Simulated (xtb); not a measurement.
# GaNH2F (SMILES [NH2][Ga][F]) at GFN2-xTB

Aim: the bond dissociation energy of GaNH2F at GFN2-xTB, from 3 runs. 

The results are computed with xtb 6.7.1.

**1. The system as given**

GaNH2F: 5 atoms, total charge 0, spin state doublet. SMILES: `[NH2][Ga][F]`. Geometry: a GFN2-xTB relaxation, a rough one for these elements and not checked as a minimum. This is one conformer, not always the lowest. The run starts from this shape.

Bond lengths: N1–Ga2 1.969 Å, Ga2–F3 1.811 Å, N1–H4 1.018 Å, N1–H5 1.017 Å. Angles: N1–Ga2–F3 111.9°, Ga2–N1–H4 108.7°, Ga2–N1–H5 114.5°, H4–N1–H5 107.0°.

**2. A geometry optimisation at GFN2-xTB**

The input, start.xyz:

```xyz
5
FGaH2N
N     -0.20560000     0.65817000    -0.52091000
Ga     0.69980000    -0.13839000     1.03545000
F      1.10467000    -1.88186000     0.76029000
H     -0.76213000    -0.06146000    -0.97868000
H     -0.83674000     1.42355000    -0.29615000
```

The run is started by

```console
$ xtb -o --chrg 0 -u 1 -- start.xyz > run.log 2> xtb.err
```

The log of the run:

```text
* xtb version 6.7.1
[...]
          :  # basis functions                  20          :
[...]
          :  # electrons                        17          :
[...]
          :  Hamiltonian                  GFN2-xTB          :
[...]
          :  net charge                          0          :
          :  unpaired electrons                  1          :
[...]
   *** convergence criteria satisfied after 12 iterations ***
[...]
   *** GEOMETRY OPTIMIZATION CONVERGED AFTER 1 ITERATIONS ***
[...]
   *** convergence criteria satisfied after 3 iterations ***
[...]
         ::                     SUMMARY                     ::
         :::::::::::::::::::::::::::::::::::::::::::::::::::::
         :: total energy              -9.913584196554 Eh    ::
         :: gradient norm              0.000505305910 Eh/a0 ::
         :: HOMO-LUMO gap              5.837531324233 eV    ::
         ::.................................................::
         :: SCC energy                -9.953170451056 Eh    ::
         :: -> isotropic ES            0.036075009923 Eh    ::
         :: -> anisotropic ES          0.001528208632 Eh    ::
         :: -> anisotropic XC          0.003451297826 Eh    ::
         :: -> dispersion             -0.001534334804 Eh    ::
         :: repulsion energy           0.039586254502 Eh    ::
         :: add. restraining           0.000000000000 Eh    ::
         :: total charge              -0.000000000000 e     ::
         :::::::::::::::::::::::::::::::::::::::::::::::::::::
[...]
          | TOTAL ENERGY               -9.913584196554 Eh   |
          | GRADIENT NORM               0.000505305910 Eh/α |
          | HOMO-LUMO GAP               5.837531324233 eV   |
           -------------------------------------------------
[...]
```

Standard error:

```text
normal termination of xtb
```

Wall time 0.042 s (1 thread of AMD EPYC 7R43 (Zen 3), shared host).

**3. GaNHF: a geometry optimisation at GFN2-xTB**

The input, input.xyz:

```xyz
4
FGaHN
N     -0.205600     0.658170    -0.520910
Ga     0.699800    -0.138390     1.035450
F      1.104670    -1.881860     0.760290
H     -0.762130    -0.061460    -0.978680
```

The run is started by

```console
$ xtb input.xyz --gfn 2 --opt | tee input.out
```

The log of the run:

```text
* xtb version 6.7.1
[...]
          :  # basis functions                  19          :
[...]
          :  # electrons                        16          :
[...]
          :  Hamiltonian                  GFN2-xTB          :
[...]
          :  net charge                          0          :
          :  unpaired electrons                  0          :
[...]
   *** convergence criteria satisfied after 21 iterations ***
[...]
   *** GEOMETRY OPTIMIZATION CONVERGED AFTER 13 ITERATIONS ***
[...]
   *** convergence criteria satisfied after 3 iterations ***
[...]
         ::                     SUMMARY                     ::
         :::::::::::::::::::::::::::::::::::::::::::::::::::::
         :: total energy              -9.365573524182 Eh    ::
         :: gradient norm              0.000666542990 Eh/a0 ::
         :: HOMO-LUMO gap              1.347739745771 eV    ::
         ::.................................................::
         :: SCC energy                -9.397483658060 Eh    ::
         :: -> isotropic ES            0.033770827481 Eh    ::
         :: -> anisotropic ES          0.003274811149 Eh    ::
         :: -> anisotropic XC          0.009399065159 Eh    ::
         :: -> dispersion             -0.001168005687 Eh    ::
         :: repulsion energy           0.031910133878 Eh    ::
         :: add. restraining           0.000000000000 Eh    ::
         :: total charge               0.000000000000 e     ::
         :::::::::::::::::::::::::::::::::::::::::::::::::::::
[...]
          | TOTAL ENERGY               -9.365573524182 Eh   |
          | GRADIENT NORM               0.000666542990 Eh/α |
          | HOMO-LUMO GAP               1.347739745771 eV   |
           -------------------------------------------------
[...]
```

Standard error:

```text
normal termination of xtb
```

It also wrote xtbopt.xyz:

```text
4
 energy: -9.365573524182 gnorm: 0.000666542990 xtb: 6.7.1
N           -0.21846506483044        0.70684253154254       -0.38769628578524
Ga           0.52036568746725       -0.68847790949972        0.38775029019309
F            1.44906268517346       -1.80631507788591        1.35225730105669
H           -0.91422330781028        0.36441045584310       -1.05616130546455
```

Run time: 0.071 s. Hardware: 1 thread of AMD EPYC 7R43 (Zen 3), shared host.

Steps, from the record of the run:

```csv
step,energy from the first frame kept (eV)
0,0.0000
1,-0.2966
2,-0.4541
3,-0.5510
4,-0.5941
5,-0.6548
6,-0.7611
7,-0.7663
8,-0.8199
9,-0.8294
10,-0.8320
11,-0.8326
12,-0.8327
```

After the run. Bond lengths: N1–Ga2 1.759 Å, Ga2–F3 1.744 Å, N1–H4 1.024 Å. Angles: N1–Ga2–F3 167.4°, Ga2–N1–H4 107.9°.

**4. The H atom: a single-point energy at GFN2-xTB**

The input, xtb.inp:

```
$chrg 0
$spin 1
$end
```

The input, start.xyz:

```xyz
1
start
H     -0.836740     1.423550    -0.296150
```

Run the same way, it converges to -0.39348 Eh (log not shown).

**5. Summary of results**

Level: GFN2-xTB.

```
                                                                    quantity         value
                                    run 1, GFN2-xTB: total energy at the end   -9.91358 Eh
                                              run 1, GFN2-xTB: dipole moment        3.70 D
                                run 1, GFN2-xTB: HOMO energy (partly filled)     -10.24 eV
                                                run 1, GFN2-xTB: LUMO energy      -4.40 eV
                                          run 1, GFN2-xTB: dispersion energy  -4.03 kJ/mol
                             run 1, GFN2-xTB: mean polarisability (D4 model)    50.4 bohr³
                                              GaNHF: total energy at the end   -9.36557 Eh
                                                        GaNHF: dipole moment        2.16 D
                                                          GaNHF: HOMO energy     -10.95 eV
                                                          GaNHF: LUMO energy      -9.60 eV
                                                        GaNHF: HOMO–LUMO gap       1.35 eV
                                                    GaNHF: dispersion energy  -3.07 kJ/mol
                                       GaNHF: mean polarisability (D4 model)    47.6 bohr³
                                                        H atom: total energy   -0.39348 Eh
                                                       H atom: dipole moment        0.00 D
                                         H atom: HOMO energy (partly filled)     -10.71 eV
                                      H atom: mean polarisability (D4 model)     5.0 bohr³
dissociation energy into FGaHN and H (relaxed fragments, no zero-point term)      4.205 eV
```

The method runs without spin polarisation, so open shells lack the exchange term that lowers high spin: such energies come out too high. The dissociation energy into FGaHN and H (relaxed fragments, no zero-point term) is 4.20 eV (97 kcal/mol). The optimisation (GaNHF) took 13 steps and changed the energy by -0.833 eV. Mulliken charges (GaNHF) run from -0.30 on N1 to +0.30 on Ga2.
